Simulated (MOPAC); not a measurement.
# C2H6SeSi (SMILES [SeH][SiH]1CC1): PM7 (COSMO acetonitrile)

Aim: the vertical ionisation energy of C2H6SeSi at PM7 (COSMO acetonitrile), from 2 runs. 

Program for the calculation: MOPAC 23.2.5.

7 further runs of the same task are left out: 1 that didn't finish, 6 set aside as unsound or not needed.

### 1 The system as given

The species is C2H6SeSi (10 atoms), meant as a singlet with charge 0. SMILES: `[SeH][SiH]1CC1`. The shape comes from GFN2-xTB, which is rough for such elements, and wasn't checked as a minimum. This is one conformer, not always the lowest.

Bond lengths: Se1–Si2 2.285 Å, Si2–C3 1.882 Å, Si2–C4 1.878 Å, C3–C4 1.540 Å, Se1–H5 1.436 Å, Si2–H6 1.451 Å, C3–H7 1.080 Å, C3–H8 1.081 Å, C4–H9 1.081 Å, C4–H10 1.080 Å. Some angles: Se1–Si2–C3 118.8°, Se1–Si2–C4 116.1°, C3–Si2–C4 48.3°, Si2–C3–C4 65.7°, Si2–C4–C3 66.0°, Se1–Si2–H6 113.0°, C3–Si2–H6 122.8°, C4–Si2–H6 123.1°, Si2–Se1–H5 94.2°, Si2–C3–H7 120.1°.

### 2 The energy at PM7 (COSMO acetonitrile)

The input, mol.xyz:

```xyz
10
C2H6SeSi
Se    -1.160470     1.281120    -1.926250
Si    -0.640580     0.436810     0.132890
C      0.375880    -1.143990     0.235180
C      1.184040     0.145250     0.469960
H     -2.576550     1.280380    -1.686070
H     -1.584150     0.832210     1.161970
H      0.278580    -1.796380     1.090200
H      0.623050    -1.697400    -0.660170
H      1.921320     0.384300    -0.283800
H      1.578880     0.277710     1.466080
```

The input, calc.mop:

```
EPS=35.7 1SCF DISP PM7 AUX(PRECISION=6) T=10M THREADS=1
C2H6SeSi

Se -1.16047 1  1.28112 1 -1.92625 1
Si -0.64058 1  0.43681 1  0.13289 1
C   0.37588 1 -1.14399 1  0.23518 1
C   1.18404 1  0.14525 1  0.46996 1
H  -2.57655 1  1.28038 1 -1.68607 1
H  -1.58415 1  0.83221 1  1.16197 1
H   0.27858 1 -1.79638 1  1.09020 1
H   0.62305 1 -1.69740 1 -0.66017 1
H   1.92132 1  0.38430 1 -0.28380 1
H   1.57888 1  0.27771 1  1.46608 1
```

Run with:

```bash
$ obabel mol.xyz -omop -xk "EPS=35.7 1SCF DISP PM7 AUX(PRECISION=6) T=10M THREADS=1" -O calc.mop
$ mopac calc.mop
```

calc.out:

```text
MOPAC v23.2.5
PM7 CALCULATION RESULTS
[...]
           Empirical Formula: C2 H6 Se Si  =    10 atoms
      MOLECULAR POINT GROUP   :   C1
[...]
     SCF FIELD WAS ACHIEVED
[...]
                              SUM =        -38.21944 KCAL/MOL = FINAL HEAT OF FORMATION
          VAN DER WAALS AREA      =        132.08 SQUARE ANGSTROMS
          TOTAL ENERGY            =       -588.66148 EV
          ELECTRONIC ENERGY       =       -560.08061 EV
          CORE-CORE REPULSION     =        -28.58087 EV
          DIELECTRIC ENERGY       =         -0.19230 EV
          COSMO AREA              =        132.08 SQUARE ANGSTROMS
          COSMO VOLUME            =        125.27 CUBIC ANGSTROMS
          IONIZATION POTENTIAL    =          8.737122 EV
          HOMO LUMO ENERGIES (EV) =         -8.737 -0.700
          NO. OF FILLED LEVELS    =         12
[...]
                             CARTESIAN COORDINATES
   1   Se       -1.160470000     1.281120000    -1.926250000
   2   Si       -0.640580000     0.436810000     0.132890000
   3    C        0.375880000    -1.143990000     0.235180000
   4    C        1.184040000     0.145250000     0.469960000
   5    H       -2.576550000     1.280380000    -1.686070000
   6    H       -1.584150000     0.832210000     1.161970000
   7    H        0.278580000    -1.796380000     1.090200000
   8    H        0.623050000    -1.697400000    -0.660170000
   9    H        1.921320000     0.384300000    -0.283800000
  10    H        1.578880000     0.277710000     1.466080000
           Empirical Formula: C2 H6 Se Si  =    10 atoms
[...]
              NET ATOMIC CHARGES AND DIPOLE CONTRIBUTIONS
  ATOM NO.   TYPE          CHARGE      No. of ELECS.   s-Pop       p-Pop       d-Pop
    1         Se          -0.142468        6.1425     1.92739     4.21508
    2         Si          -0.092623        4.0926     0.77673     3.13990     0.17600
    3          C          -0.329379        4.3294     1.06393     3.26545
    4          C          -0.323670        4.3237     1.06295     3.26072
    5          H           0.101471        0.8985     0.89853
    6          H           0.060338        0.9397     0.93966
    7          H           0.182086        0.8179     0.81791
    8          H           0.180618        0.8194     0.81938
    9          H           0.181130        0.8189     0.81887
   10          H           0.182497        0.8175     0.81750
 DIPOLE           X         Y         Z       TOTAL
 POINT-CHG.     0.768    -1.088     1.090     1.721
 HYBRID        -0.461    -0.295     0.233     0.595
 SUM            0.307    -1.383     1.324     1.939
[...]
 * JOB ENDED NORMALLY *
[...]
```

Wall time 0.04 s (1 thread of Arm Neoverse N1, shared host).

### 3 The doublet cation

mol.xyz, as its differences from that of step 2:

```diff
@@ -1,3 +1,3 @@
 10
-C2H6SeSi
+
 Se    -1.160470     1.281120    -1.926250
```

The input, run.mop:

```
PM7 CHARGE=1 1SCF UHF DOUBLET DISP EPS=35.7 THREADS=1 AUX(PRECISION=6)
mol.xyz

Se -1.16047 1  1.28112 1 -1.92625 1
Si -0.64058 1  0.43681 1  0.13289 1
C   0.37588 1 -1.14399 1  0.23518 1
C   1.18404 1  0.14525 1  0.46996 1
H  -2.57655 1  1.28038 1 -1.68607 1
H  -1.58415 1  0.83221 1  1.16197 1
H   0.27858 1 -1.79638 1  1.09020 1
H   0.62305 1 -1.69740 1 -0.66017 1
H   1.92132 1  0.38430 1 -0.28380 1
H   1.57888 1  0.27771 1  1.46608 1
```

Run with:

```bash
$ obabel mol.xyz -omop -xk "PM7 CHARGE=1 1SCF UHF DOUBLET DISP EPS=35.7 THREADS=1 AUX(PRECISION=6)" -O run.mop
$ mopac run.mop
```

run.out:

```text
MOPAC v23.2.5
PM7 CALCULATION RESULTS
[...]
           Empirical Formula: C2 H6 Se Si  =    10 atoms
      MOLECULAR POINT GROUP   :   C1
[...]
     SCF FIELD WAS ACHIEVED
[...]
                              SUM =         94.92797 KCAL/MOL = FINAL HEAT OF FORMATION
          VAN DER WAALS AREA      =        132.08 SQUARE ANGSTROMS
          TOTAL ENERGY            =       -582.88766 EV
          ELECTRONIC ENERGY       =       -554.30679 EV
          CORE-CORE REPULSION     =        -28.58087 EV
          DIELECTRIC ENERGY       =         -2.71764 EV
          COSMO AREA              =        132.08 SQUARE ANGSTROMS
          COSMO VOLUME            =        125.27 CUBIC ANGSTROMS
          IONIZATION POTENTIAL    =          8.396559 EV
          ALPHA SOMO LUMO (EV)    =         -8.397 -0.571
          BETA  SOMO LUMO (EV)    =        -10.110 -2.785
[...]
                             CARTESIAN COORDINATES
   1   Se       -1.160470000     1.281120000    -1.926250000
   2   Si       -0.640580000     0.436810000     0.132890000
   3    C        0.375880000    -1.143990000     0.235180000
   4    C        1.184040000     0.145250000     0.469960000
   5    H       -2.576550000     1.280380000    -1.686070000
   6    H       -1.584150000     0.832210000     1.161970000
   7    H        0.278580000    -1.796380000     1.090200000
   8    H        0.623050000    -1.697400000    -0.660170000
   9    H        1.921320000     0.384300000    -0.283800000
  10    H        1.578880000     0.277710000     1.466080000
           Empirical Formula: C2 H6 Se Si  =    10 atoms
[...]
              NET ATOMIC CHARGES AND DIPOLE CONTRIBUTIONS
  ATOM NO.   TYPE          CHARGE      No. of ELECS.   s-Pop       p-Pop       d-Pop
    1         Se           0.880304        5.1197     1.92546     3.19423
    2         Si          -0.069271        4.0693     0.78242     3.11438     0.17247
    3          C          -0.339409        4.3394     1.06618     3.27323
    4          C          -0.347396        4.3474     1.06460     3.28280
    5          H           0.099436        0.9006     0.90056
    6          H           0.045069        0.9549     0.95493
    7          H           0.181310        0.8187     0.81869
    8          H           0.184791        0.8152     0.81521
    9          H           0.185014        0.8150     0.81499
   10          H           0.180153        0.8198     0.81985
 DIPOLE           X         Y         Z       TOTAL
 POINT-CHG.    -1.811     1.669    -3.668     4.418
 HYBRID        -0.350    -0.450     0.670     0.879
 SUM           -2.161     1.219    -2.998     3.892
[...]
                    (S**2)  =    0.756564
[...]
 * JOB ENDED NORMALLY *
[...]
```

It took 0.04 s on 1 thread of Arm Neoverse N1, shared host.

### 4 Summary of results

At PM7 (COSMO acetonitrile):

| quantity | value |
| --- | --- |
| singlet C2H6SeSi: total energy | -21.63291 Eh |
| singlet C2H6SeSi: dipole moment | 1.94 D |
| singlet C2H6SeSi: HOMO energy | -8.74 eV |
| singlet C2H6SeSi: LUMO energy | -0.70 eV |
| singlet C2H6SeSi: HOMO–LUMO gap | 8.04 eV |
| singlet C2H6SeSi: dispersion energy | -0.67 kJ/mol |
| singlet C2H6SeSi: heat of formation | -38.2 kcal/mol |
| doublet cation: total energy | -21.42073 Eh |
| doublet cation: HOMO energy (over α and β) | -8.40 eV |
| doublet cation: LUMO energy (over α and β) | -2.79 eV |
| doublet cation: dispersion energy | -0.67 kJ/mol |
| doublet cation: heat of formation | 94.9 kcal/mol |
| doublet cation: ⟨S²⟩ | 0.757 |
| vertical ionisation energy (to the doublet cation) | 5.774 eV |

What this shows: The vertical ionisation energy comes to 5.77 eV (133 kcal/mol). The continuum is in equilibrium with both charges, so this lies below a true vertical value in solution, where the slow polarisation stays frozen.
